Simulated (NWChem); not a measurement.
```json
[
 {"": "A", "SMILES": "C#CC(F)(F)F", "formula": "C3HF3", "geometry optimised at": "PBE0/def2-SVP"},
 {"": "B", "SMILES": "O=S1(=O)CCCC1", "formula": "C4H8O2S", "geometry optimised at": "B3LYP/6-31G* (spherical d)"},
 {"": "C", "SMILES": "CC(C)[SiH3]", "formula": "C3H10Si", "geometry optimised at": "PBE0/def2-SVP"},
 {"": "D", "SMILES": "O=C=N[Si](F)(F)F", "formula": "CF3NOSi", "geometry optimised at": "B3LYP/6-31G* (spherical d)"}
]
```

Question: Rank by dipole moment, lowest first, as NWChem gives it at B3LYP/6-31G*. Flexible species stand in one conformer each, which need not be the lowest.

Answer: D (0.13 D), C (0.86 D), A (2.08 D), B (5.27 D)
